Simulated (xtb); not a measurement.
# Si3PH9O (SMILES [SiH3]O[SiH2][SiH2]P) at GFN2-xTB

Aim: an optimisation with harmonic vibrations of Si3PH9O. 

The calculation is run with xtb 6.7.1 later snapshot.

2 further runs of the same task are left out: 2 set aside as unsound or not needed.

## 1. The molecule

Si3PH9O has 14 atoms, charge 0, and is taken as a singlet. As SMILES, `[SiH3]O[SiH2][SiH2]P`. All atoms were displaced at random from a relaxed shape. The run starts from this shape.

Bond lengths: Si1–O2 1.553 Å, O2–Si3 1.727 Å, Si3–Si4 2.254 Å, Si4–P5 2.272 Å, Si1–H6 1.448 Å, Si1–H7 1.419 Å, Si1–H8 1.507 Å, Si3–H9 1.473 Å, Si3–H10 1.486 Å, Si4–H11 1.430 Å, Si4–H12 1.416 Å, P5–H13 1.380 Å, P5–H14 1.348 Å. Some angles: Si1–O2–Si3 162.0°, O2–Si3–Si4 112.4°, Si3–Si4–P5 117.0°, O2–Si1–H6 105.4°, O2–Si1–H7 105.0°, O2–Si1–H8 107.4°, O2–Si3–H9 102.4°, O2–Si3–H10 102.7°, Si4–Si3–H9 116.7°, Si4–Si3–H10 118.1°.

## 2. An optimisation with harmonic vibrations at GFN2-xTB

coord reads:

```
$coord
     -3.680392805799      2.523351294213      2.252024417239  si
     -0.834616440202      1.836605923263      2.057741674366  o
      1.932604010394      0.137572061873      1.738132294908  si
      1.598557123343     -2.976167468196     -1.149898346835  si
      1.561518491301     -1.809450558852     -5.282143566293  p
     -3.942441127501      4.912305266442      0.942519801918  h
     -4.169737385771      2.722528427748      4.880916915512  h
     -5.156760237924      0.358972374634      1.137709613331  h
      2.460102160822     -0.640031341150      4.357632854342  h
      3.845120232082      2.145972987125      1.303117341019  h
     -0.755701477238     -4.285577597210     -0.928498034074  h
      3.553422107485     -4.796049315255     -0.976515974900  h
      3.593446506805     -0.196928359447     -5.005355380819  h
     -0.117843321132      0.064156201931     -4.886000278787  h
$end
```

Run with:

```
xtb coord --uhf 0 --ohess normal > out.txt
```

What it wrote:

```text
* xtb version 6.7.1
   ID    Z sym.   atoms
    1   14 si     1, 3, 4
    2    8 o      2
    3   15 p      5
    4    1 h      6-14

           -------------------------------------------------
          |                Calculation Setup                |
           -------------------------------------------------

          program call               : xtb coord --uhf 0 --ohess normal
          coordinate file            : coord
          omp threads                :                     1

           -------------------------------------------------
          |                 G F N 2 - x T B                 |
           -------------------------------------------------

      * Hamiltonian:
        H0-scaling (s, p, d)           1.850000    2.230000    2.230000
        zeta-weighting                 0.500000
      * Dispersion:
        s8                             2.700000
        a1                             0.520000
        a2                             5.000000
        s9                             5.000000
      * Repulsion:
        kExp                           1.500000    1.000000
        rExp                           1.000000
      * Coulomb:
        alpha                          2.000000
        third order                    shell-resolved
        anisotropic                    true
        a3                             3.000000
        a5                             4.000000
        cn-shift                       1.200000
        cn-exp                         4.000000
        max-rad                        5.000000

          ...................................................
          :                      SETUP                      :
          :.................................................:
          :  # basis functions                  53          :
          :  # atomic orbitals                  49          :
          :  # shells                           23          :
          :  # electrons                        32          :
          :  max. iterations                   250          :
          :  Hamiltonian                  GFN2-xTB          :
          :  restarted?                      false          :
          :  GBSA solvation                  false          :
          :  PC potential                    false          :
          :  electronic temp.          300.0000000     K    :
          :  accuracy                    1.0000000          :
          :  -> integral cutoff          0.2500000E+02      :
          :  -> integral neglect         0.1000000E-07      :
          :  -> SCF convergence          0.1000000E-05 Eh   :
          :  -> wf. convergence          0.1000000E-03 e    :
          :  Broyden damping             0.4000000          :
          :  net charge                          0          :
          :  unpaired electrons                  0          :
          ...................................................

 iter      E             dE          RMSdq      gap      omega  full diag
   1    -16.4040680 -0.164041E+02  0.855E+00    3.81       0.0  T
   2    -16.5833615 -0.179294E+00  0.389E+00    3.77       1.0  T
   3    -16.5880385 -0.467693E-02  0.267E+00    3.90       1.0  T
[... 10 lines of this table left out ...]
  14    -16.5895600 -0.439865E-09  0.563E-04    3.90      47.5  T

   *** convergence criteria satisfied after 14 iterations ***

         #    Occupation            Energy/Eh            Energy/eV
      -------------------------------------------------------------
         1        2.0000           -0.7974571             -21.6999
       ...           ...                  ...                  ...
        10        2.0000           -0.4467049             -12.1555
        11        2.0000           -0.4368115             -11.8862
        12        2.0000           -0.4351548             -11.8412
[... 8 lines of this table left out ...]
        21                         -0.1742315              -4.7411
       ...                                ...                  ...
        49                          1.1405017              31.0346
      -------------------------------------------------------------
                  HL-Gap            0.1433235 Eh            3.9000 eV
             Fermi-level           -0.3058554 Eh           -8.3227 eV

 SCC (total)                   0 d,  0 h,  0 min,  0.010 sec
 SCC setup                      ...        0 min,  0.000 sec (  0.801%)
 Dispersion                     ...        0 min,  0.000 sec (  0.460%)
 classical contributions        ...        0 min,  0.000 sec (  0.090%)
 integral evaluation            ...        0 min,  0.001 sec ( 12.892%)
 iterations                     ...        0 min,  0.006 sec ( 60.636%)
 molecular gradient             ...        0 min,  0.002 sec ( 24.340%)
 printout                       ...        0 min,  0.000 sec (  0.673%)

[... 3 lines left out ...]
         :: total energy             -16.446255949241 Eh    ::
[... 33 lines left out ...]
          :   grad. convergence          0.1000000E-02 Eh/α :
[... 43 lines left out ...]
 * total energy  :   -16.4561788 Eh     change       -0.9922882E-02 Eh
[... 33 lines left out ...]
 * total energy  :   -16.4598332 Eh     change       -0.4881578E-03 Eh
[... 33 lines left out ...]
 * total energy  :   -16.4600097 Eh     change       -0.2114511E-04 Eh
[... 33 lines left out ...]
 * total energy  :   -16.4600396 Eh     change       -0.8659557E-05 Eh
[... 35 lines left out ...]
 * total energy  :   -16.4600657 Eh     change       -0.1536469E-04 Eh
[... 33 lines left out ...]
 * total energy  :   -16.4600950 Eh     change       -0.1485695E-04 Eh
[... 35 lines left out ...]
 * total energy  :   -16.4601282 Eh     change       -0.1810351E-04 Eh
[... 33 lines left out ...]
 * total energy  :   -16.4601701 Eh     change       -0.2120802E-04 Eh
[... 33 lines left out ...]
 * total energy  :   -16.4602092 Eh     change       -0.2231538E-04 Eh
[... 33 lines left out ...]
 * total energy  :   -16.4602795 Eh     change       -0.4822145E-04 Eh
[... 44 lines left out ...]
 * total energy  :   -16.4603315 Eh     change       -0.4182753E-05 Eh
[... 33 lines left out ...]
 * total energy  :   -16.4603629 Eh     change       -0.1182656E-04 Eh
[... 35 lines left out ...]
 * total energy  :   -16.4603926 Eh     change       -0.1498741E-04 Eh
[... 35 lines left out ...]
 * total energy  :   -16.4604184 Eh     change       -0.1120305E-04 Eh
[... 33 lines left out ...]
 * total energy  :   -16.4604472 Eh     change       -0.1121895E-04 Eh
[... 33 lines left out ...]
 * total energy  :   -16.4604728 Eh     change       -0.9960118E-05 Eh
[... 33 lines left out ...]
 * total energy  :   -16.4605077 Eh     change       -0.1815758E-04 Eh
[... 33 lines left out ...]
 * total energy  :   -16.4605481 Eh     change       -0.2353333E-04 Eh
[... 33 lines left out ...]
 * total energy  :   -16.4606045 Eh     change       -0.4494440E-04 Eh
[... 33 lines left out ...]
 * total energy  :   -16.4606688 Eh     change       -0.3030358E-04 Eh
[... 33 lines left out ...]
 * total energy  :   -16.4606941 Eh     change       -0.6375768E-05 Eh
[... 46 lines left out ...]
 * total energy  :   -16.4607193 Eh     change       -0.1679065E-04 Eh
[... 35 lines left out ...]
 * total energy  :   -16.4607335 Eh     change       -0.1286195E-04 Eh
[... 37 lines left out ...]
 * total energy  :   -16.4607432 Eh     change       -0.3737481E-05 Eh
[... 7 lines left out ...]
 total energy gain   :        -0.0144873 Eh       -9.0909 kcal/mol
[... 56 lines left out ...]
          |                Final Singlepoint                |
[... 19 lines left out ...]
          :  -> wf. convergence          0.1000000E-03 e    :
[... 39 lines left out ...]
         :: total energy             -16.460743248976 Eh    ::
[... 88 lines left out ...]
molecular dipole:
[... 44 lines left out ...]
           -------------------------------------------------
          |               Frequency Printout                |
           -------------------------------------------------
 projected vibrational frequencies (cm⁻¹)
eigval :       -0.00    -0.00    -0.00     0.00     0.00     0.00
eigval :        8.99    47.85    53.60    81.12    91.01   103.31
eigval :      187.30   341.39   394.67   427.01   490.27   537.60
eigval :      556.47   594.13   603.66   607.99   616.42   697.56
eigval :      718.49   741.70   773.17   778.30   784.20   806.34
eigval :      826.43  1097.04  1151.01  2161.66  2174.75  2190.95
eigval :     2219.05  2241.86  2261.79  2277.57  2294.58  2362.82
 reduced masses (amu)
    1:      9.52    2:      5.09    3:      7.65    4:      9.62    5:      8.03    6:      9.31
Molecule has no symmetry elements
It seems to be the C1 point group
    7:      2.60    8:      4.44    9:      4.02   10:      1.18   11:      5.05   12:      1.14
   13:      5.70   14:      1.17   15:      4.36   16:      1.49   17:      5.56   18:      1.07
   19:      3.30   20:      1.14   21:      1.12   22:      1.15   23:      1.11   24:      1.16
   25:      1.06   26:      1.21   27:      1.06   28:      1.06   29:      1.06   30:      1.07
   31:      1.17   32:     10.48   33:      1.04   34:      1.04   35:      1.04   36:      1.05
   37:      1.03   38:      1.05   39:      1.04   40:      1.04   41:      1.03   42:      1.04
 IR intensities (km·mol⁻¹)
    1:      0.04    2:      0.00    3:      0.30    4:      0.02    5:      0.20    6:      0.15
    7:      0.05    8:      3.45    9:      1.00   10:      1.15   11:      2.32   12:      8.41
   13:      6.99   14:     38.07   15:     29.71   16:      2.29   17:      3.28   18:      1.67
   19:      8.60   20:    151.82   21:     51.60   22:    167.04   23:     84.11   24:    577.32
   25:      2.99   26:    212.96   27:     74.56   28:    365.04   29:    245.36   30:    271.71
   31:    209.99   32:    506.00   33:     24.24   34:     87.96   35:    174.47   36:    469.32
   37:    220.47   38:    366.34   39:    273.85   40:    196.14   41:    212.54   42:    184.57
 Raman intensities (Ä⁴*amu⁻¹)
    1:      0.00    2:      0.00    3:      0.00    4:      0.00    5:      0.00    6:      0.00
    7:      0.00    8:      0.00    9:      0.00   10:      0.00   11:      0.00   12:      0.00
   13:      0.00   14:      0.00   15:      0.00   16:      0.00   17:      0.00   18:      0.00
   19:      0.00   20:      0.00   21:      0.00   22:      0.00   23:      0.00   24:      0.00
   25:      0.00   26:      0.00   27:      0.00   28:      0.00   29:      0.00   30:      0.00
   31:      0.00   32:      0.00   33:      0.00   34:      0.00   35:      0.00   36:      0.00
   37:      0.00   38:      0.00   39:      0.00   40:      0.00   41:      0.00   42:      0.00
 output can be read by thermo (or use thermo option).
 writing <g98.out> molden fake output.
 recommended (thermochemical) frequency scaling factor: 1.0
           -------------------------------------------------
          |             Thermodynamic Functions             |
           -------------------------------------------------

c1  symmetry found (for desy threshold:  0.10E+00) used in thermo

          ...................................................
          :                      SETUP                      :
          :.................................................:
          :  # frequencies                          36      :
          :  # imaginary freq.                       0      :
          :  linear?                             false      :
          :  only rotor calc.                    false      :
          :  symmetry                               c1      :
          :  rotational number                       1      :
          :  scaling factor                  1.0000000      :
          :  rotor cutoff                   50.0000000 cm⁻¹ :
          :  imag. cutoff                  -20.0000000 cm⁻¹ :
          :.................................................:

    mode    ω/cm⁻¹     T·S(HO)/kcal·mol⁻¹    T·S(FR)/kcal·mol⁻¹   T·S(vib)
   ------------------------------------------------------------------------
       1      8.99    -2.45136 (  0.10%)    -1.56351 ( 99.90%)    -1.56444
       2     47.85    -1.46221 ( 45.62%)    -1.06933 ( 54.38%)    -1.24855
       3     53.60    -1.39536 ( 56.90%)    -1.03576 ( 43.10%)    -1.24038
       4     81.12    -1.15195 ( 87.39%)    -0.91307 ( 12.61%)    -1.12182
       5     91.01    -1.08473 ( 91.65%)    -0.87899 (  8.35%)    -1.06755
       6    103.31    -1.01101 ( 94.80%)    -0.84147 (  5.20%)    -1.00219
       7    187.30    -0.67214 ( 99.49%)    -0.66524 (  0.51%)    -0.67210
   ------------------------------------------------------------------------

   temp. (K)  partition function   enthalpy   heat capacity  entropy
                                   cal/mol     cal/K/mol   cal/K/mol   J/K/mol
 298.15  VIB  0.615E+05             5271.727     29.838     35.195
         ROT  0.613E+06              888.727      2.981     29.462
         INT  0.377E+11             6160.454     32.819     64.657
         TR   0.508E+26             1481.212      4.968     40.727
         TOT                        7641.6669    37.7867   105.3843   440.9279

       T/K    H(0)-H(T)+PV         H(T)/Eh          T*S/Eh         G(T)/Eh
   ------------------------------------------------------------------------
    298.15    0.121778E-01    0.903236E-01    0.500715E-01    0.402521E-01
   ------------------------------------------------------------------------

         :::::::::::::::::::::::::::::::::::::::::::::::::::::
         ::                  THERMODYNAMIC                  ::
         :::::::::::::::::::::::::::::::::::::::::::::::::::::
         :: total free energy         -16.420491144902 Eh   ::
         ::.................................................::
         :: total energy              -16.460743248980 Eh   ::
         :: zero point energy           0.078145813305 Eh   ::
         :: G(RRHO) w/o ZPVE           -0.037893709227 Eh   ::
         :: G(RRHO) contrib.            0.040252104078 Eh   ::
         :::::::::::::::::::::::::::::::::::::::::::::::::::::

optimized geometry written to: xtbopt.coord

           -------------------------------------------------
          | TOTAL ENERGY              -16.460743248980 Eh   |
          | TOTAL ENTHALPY            -16.370419664401 Eh   |
          | TOTAL FREE ENERGY         -16.420491144902 Eh   |
          | GRADIENT NORM               0.000762479409 Eh/α |
          | HOMO-LUMO GAP               3.860009568242 eV   |
           -------------------------------------------------

------------------------------------------------------------------------
------------------------------------------------------------------------
 total:
 * wall-time:     0 d,  0 h,  0 min,  0.917 sec
 *  cpu-time:     0 d,  0 h,  0 min,  0.917 sec
 * ratio c/w:     1.000 speedup
 SCF:
 * wall-time:     0 d,  0 h,  0 min,  0.010 sec
 *  cpu-time:     0 d,  0 h,  0 min,  0.010 sec
 * ratio c/w:     1.000 speedup
 ANC optimizer:
 * wall-time:     0 d,  0 h,  0 min,  0.345 sec
 *  cpu-time:     0 d,  0 h,  0 min,  0.345 sec
 * ratio c/w:     1.000 speedup
 analytical hessian:
 * wall-time:     0 d,  0 h,  0 min,  0.555 sec
 *  cpu-time:     0 d,  0 h,  0 min,  0.555 sec
 * ratio c/w:     1.000 speedup
```

Standard error:

```text
normal termination of xtb
```

Run time: 0.93 s. Hardware: 1 thread of Arm Neoverse V2, shared host.

## 3. Results

At GFN2-xTB:

| quantity | value |
| --- | --- |
| total energy at the end | -16.46074 Eh |
| dipole moment | 1.96 D |
| HOMO energy | -9.97 eV |
| LUMO energy | -6.11 eV |
| HOMO–LUMO gap | 3.86 eV |
| dispersion energy | -31.53 kJ/mol |
| mean polarisability (D4 model) | 118.0 bohr³ |
| lowest harmonic wavenumber | 9 cm⁻¹ |
| highest harmonic wavenumber | 2363 cm⁻¹ |
| zero-point energy | 205.2 kJ/mol |

In words: At the final geometry: Bond lengths: Si1–O2 1.619 Å, O2–Si3 1.624 Å, Si3–Si4 2.321 Å, Si4–P5 2.248 Å, Si1–H6 1.462 Å, Si1–H7 1.459 Å, Si1–H8 1.464 Å, Si3–H9 1.466 Å, Si3–H10 1.468 Å, Si4–H11 1.473 Å, Si4–H12 1.472 Å, P5–H13 1.386 Å, P5–H14 1.386 Å. Some angles: Si1–O2–Si3 164.3°, O2–Si3–Si4 108.8°, Si3–Si4–P5 116.4°, O2–Si1–H6 106.9°, O2–Si1–H7 105.3°, O2–Si1–H8 107.2°, O2–Si3–H9 104.3°, O2–Si3–H10 104.1°, Si4–Si3–H9 114.6°, Si4–Si3–H10 114.8°. All 36 modes are real, though the softest (9 cm⁻¹) is within numerical noise. Mulliken charges run from -0.46 on O2 to +0.52 on Si1.
